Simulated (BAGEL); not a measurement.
# FH5P2Si (SMILES F[SiH](P)P): RI-MP2/6-31G(d) (density fitting with qzvpp-jkfit, spherical functions)

What is the energy change on altering one bond length of FH5P2Si at RI-MP2/6-31G* (density fitting with qzvpp-jkfit, spherical functions)? 

The results are computed with BAGEL 1.2.2.

## Step 1: The structure to begin with

FH5P2Si: 9 atoms, total charge 0, spin state singlet. As SMILES, `F[SiH](P)P`. The shape comes from GFN2-xTB, which is rough for such elements, and wasn't checked as a minimum.

Bond lengths: F1–Si2 1.621 Å, Si2–P3 2.259 Å, Si2–P4 2.247 Å, Si2–H5 1.459 Å, P3–H6 1.388 Å, P3–H7 1.385 Å, P4–H8 1.384 Å, P4–H9 1.387 Å. Some angles: F1–Si2–P3 110.1°, F1–Si2–P4 104.8°, P3–Si2–P4 117.5°, F1–Si2–H5 102.2°, P3–Si2–H5 109.6°, P4–Si2–H5 111.4°, Si2–P3–H6 94.7°, Si2–P3–H7 93.6°, Si2–P4–H8 93.7°, Si2–P4–H9 95.9°.

## Step 2: The energy at RI-MP2/6-31G(d) (density fitting with qzvpp-jkfit, spherical functions)

calc.json reads:

```json
{ "bagel": [

{
  "title": "molecule",
  "basis": "6-31gs.json",
  "df_basis": "qzvpp-jkfit",
  "angstrom": true,
  "geometry": [
    { "atom": "F", "xyz": [   -0.760290,    0.773220,   -1.722020 ] },
    { "atom": "Si", "xyz": [   -0.136480,   -0.299010,   -0.678160 ] },
    { "atom": "P", "xyz": [    1.800070,    0.487030,    0.180000 ] },
    { "atom": "P", "xyz": [   -1.805300,   -0.739370,    0.760640 ] },
    { "atom": "H", "xyz": [    0.139290,   -1.442590,   -1.540680 ] },
    { "atom": "H", "xyz": [    1.207560,    1.557580,    0.834590 ] },
    { "atom": "H", "xyz": [    2.085900,    1.253290,   -0.937600 ] },
    { "atom": "H", "xyz": [   -1.119530,   -1.769520,    1.381260 ] },
    { "atom": "H", "xyz": [   -1.411210,    0.179370,    1.721980 ] }
  ]
},
{
  "title": "hf"
},
{
  "title": "mp2",
  "ncore": 16
}

]}
```

The basis set 6-31G* is read from a file made from the Basis Set Exchange's data (not shown).

The run is started by

```sh
$ BAGEL_NUM_THREADS=1 BAGEL calc.json > calc.out
```

Standard output:

```text
* using 1 threads per process

  ===============================================================
  ===============================================================

  *** Geometry ***

  { "atom" : "F", "xyz" : [     -1.436740,      1.461174,     -3.254146 ] },
  { "atom" : "Si", "xyz" : [     -0.257910,     -0.565047,     -1.281537 ] },
  { "atom" : "P", "xyz" : [      3.401639,      0.920353,      0.340151 ] },
  { "atom" : "P", "xyz" : [     -3.411523,     -1.397207,      1.437401 ] },
  { "atom" : "H", "xyz" : [      0.263220,     -2.726100,     -2.911463 ] },
  { "atom" : "H", "xyz" : [      2.281958,      2.943400,      1.577147 ] },
  { "atom" : "H", "xyz" : [      3.941780,      2.368375,     -1.771807 ] },
  { "atom" : "H", "xyz" : [     -2.115605,     -3.343908,      2.610203 ] },
  { "atom" : "H", "xyz" : [     -2.666800,      0.338960,      3.254071 ] },

  Number of auxiliary basis functions:      551

  Since a DF basis is specified, we compute 2- and 3-index integrals:
    o Being stored without compression. Storage requirement is 0.027 GB

  Number of basis functions:       78
  Number of electrons      :       58

    * METHOD: MOLECULE                             0.33

  *** RHF ***

  === Nuclear Repulsion ===
   277.3062603611

      * DIIS with orbital gradients will be used.

  === RHF iteration (6-31gs.json) ===
      0      -1072.59938931          0.01630958           0.09
      1      -1072.70923338          0.01017939           0.09
      2      -1072.75698426          0.00146198           0.09
      3      -1072.75917079          0.00025951           0.09
      4      -1072.75926287          0.00008018           0.08
      5      -1072.75927237          0.00001672           0.09
      6      -1072.75927286          0.00000431           0.08
      7      -1072.75927289          0.00000129           0.09
      8      -1072.75927289          0.00000038           0.09
      9      -1072.75927289          0.00000010           0.08
     10      -1072.75927289          0.00000004           0.09
     11      -1072.75927289          0.00000002           0.08
     12      -1072.75927289          0.00000000           0.08
    * SCF iteration converged.

    * Permanent dipole moment:
           (   -0.337034,     0.155853,    -0.447413) a.u.

    * METHOD: HF                                   1.33

  *** RHF ***

  === Nuclear Repulsion ===
   277.3062603611

      * DIIS with orbital gradients will be used.

  === RHF iteration (6-31gs.json) ===
      0      -1072.75927289          0.00000000           0.08
    * SCF iteration converged.

    * Permanent dipole moment:
           (   -0.337034,     0.155853,    -0.447413) a.u.

  === DF-MP2 calculation ===

    * freezing 16 orbitals
    * 3-index integral transformation done
    * assembly done

      MP2 correlation energy:   -0.4511039382      0.04

      MP2 total energy:       -1073.2103768294

    * METHOD: MP2                                  0.23

  ===============================================================
```

Wall time 2 s (1 thread of Arm Neoverse V1, shared host); peak memory 0.13 GiB.

## Step 3: The distorted shape

mp2.json reads:

```json
{ "bagel": [

{
  "title": "molecule",
  "basis": "6-31gs.json",
  "df_basis": "qzvpp-jkfit",
  "angstrom": true,
  "geometry": [
    { "atom": "F", "xyz": [      -0.286286,      -0.083213,      -2.245688 ] },
    { "atom": "Si", "xyz": [       0.337524,      -1.155443,      -1.201828 ] },
    { "atom": "P", "xyz": [       2.274074,      -0.369403,      -0.343668 ] },
    { "atom": "P", "xyz": [      -1.331296,      -1.595803,       0.236972 ] },
    { "atom": "H", "xyz": [       0.613294,      -2.299023,      -2.064348 ] },
    { "atom": "H", "xyz": [       1.207560,       1.557580,       0.834590 ] },
    { "atom": "H", "xyz": [       2.559904,       0.396857,      -1.461268 ] },
    { "atom": "H", "xyz": [      -0.645526,      -2.625953,       0.857592 ] },
    { "atom": "H", "xyz": [      -0.937206,      -0.677063,       1.198312 ] }
  ]
},

{
  "title": "hf"
},

{
  "title": "mp2",
  "ncore": 16
}

]}
```

The basis set 6-31G* is read from a file made from the Basis Set Exchange's data (not shown).

The run is started by

```sh
$ BAGEL_NUM_THREADS=1 BAGEL mp2.json > mp2.out
```

Standard output:

```text
* using 1 threads per process

  ===============================================================
  ===============================================================

  *** Geometry ***

  { "atom" : "F", "xyz" : [     -0.541002,     -0.157250,     -4.243735 ] },
  { "atom" : "Si", "xyz" : [      0.637828,     -2.183471,     -2.271126 ] },
  { "atom" : "P", "xyz" : [      4.297377,     -0.698070,     -0.649438 ] },
  { "atom" : "P", "xyz" : [     -2.515785,     -3.015631,      0.447812 ] },
  { "atom" : "H", "xyz" : [      1.158958,     -4.344524,     -3.901052 ] },
  { "atom" : "H", "xyz" : [      2.281958,      2.943400,      1.577147 ] },
  { "atom" : "H", "xyz" : [      4.837517,      0.749951,     -2.761396 ] },
  { "atom" : "H", "xyz" : [     -1.219867,     -4.962332,      1.620614 ] },
  { "atom" : "H", "xyz" : [     -1.771063,     -1.279464,      2.264481 ] },

  Number of auxiliary basis functions:      551

  Since a DF basis is specified, we compute 2- and 3-index integrals:
    o Being stored without compression. Storage requirement is 0.027 GB

  Number of basis functions:       78
  Number of electrons      :       58

    * METHOD: MOLECULE                             0.33

  *** RHF ***

  === Nuclear Repulsion ===
   273.7249767149

      * DIIS with orbital gradients will be used.

  === RHF iteration (6-31gs.json) ===
      0      -1072.46271756          0.01622531           0.09
      1      -1072.57490279          0.01010296           0.09
      2      -1072.62254876          0.00147710           0.09
      3      -1072.62494752          0.00029352           0.08
      4      -1072.62507445          0.00009917           0.08
      5      -1072.62509126          0.00003023           0.08
      6      -1072.62509312          0.00001228           0.08
      7      -1072.62509349          0.00000551           0.08
      8      -1072.62509358          0.00000193           0.08
      9      -1072.62509360          0.00000068           0.08
     10      -1072.62509360          0.00000025           0.08
     11      -1072.62509360          0.00000010           0.08
     12      -1072.62509360          0.00000003           0.08
     13      -1072.62509360          0.00000001           0.09
     14      -1072.62509360          0.00000001           0.09
    * SCF iteration converged.

    * Permanent dipole moment:
           (   -0.481869,     0.642077,    -0.108615) a.u.

    * METHOD: HF                                   1.48

  *** RHF ***

  === Nuclear Repulsion ===
   273.7249767149

      * DIIS with orbital gradients will be used.

  === RHF iteration (6-31gs.json) ===
      0      -1072.62509360          0.00000000           0.09
    * SCF iteration converged.

    * Permanent dipole moment:
           (   -0.481868,     0.642077,    -0.108615) a.u.

  === DF-MP2 calculation ===

    * freezing 16 orbitals
    * 3-index integral transformation done
    * assembly done

      MP2 correlation energy:   -0.4699786594      0.04

      MP2 total energy:       -1073.0950722570

    * METHOD: MP2                                  0.23

  ===============================================================
```

It took 2.2 s on 1 thread of Arm Neoverse V1, shared host; peak memory 0.13 GiB.

## Step 4: What came out

At RI-MP2/6-31G* (density fitting with qzvpp-jkfit, spherical functions), 16 core orbitals frozen:

| quantity | value |
| --- | --- |
| first shape: total energy | -1073.21038 Eh |
| first shape: correlation energy (16 core orbitals frozen) | -451.1 mEh |
| distorted shape: total energy | -1073.09507 Eh |
| distorted shape: correlation energy (16 core orbitals frozen) | -470.0 mEh |
| energy change with the P3–H6 bond stretched from 1.388 to 2.498 Å | 3.138 eV |

What this shows: One bond (distorted shape) is far stretched, which a spin-restricted single reference describes badly; perturbation theory on it can break down and give far too much correlation. With the P3–H6 bond stretched from 1.388 to 2.498 Å the energy rises by 3.14 eV (303 kJ/mol). The first shape isn't relaxed at this level, so the change isn't measured from a minimum. A restricted reference can't describe the breaking bond well at this length.
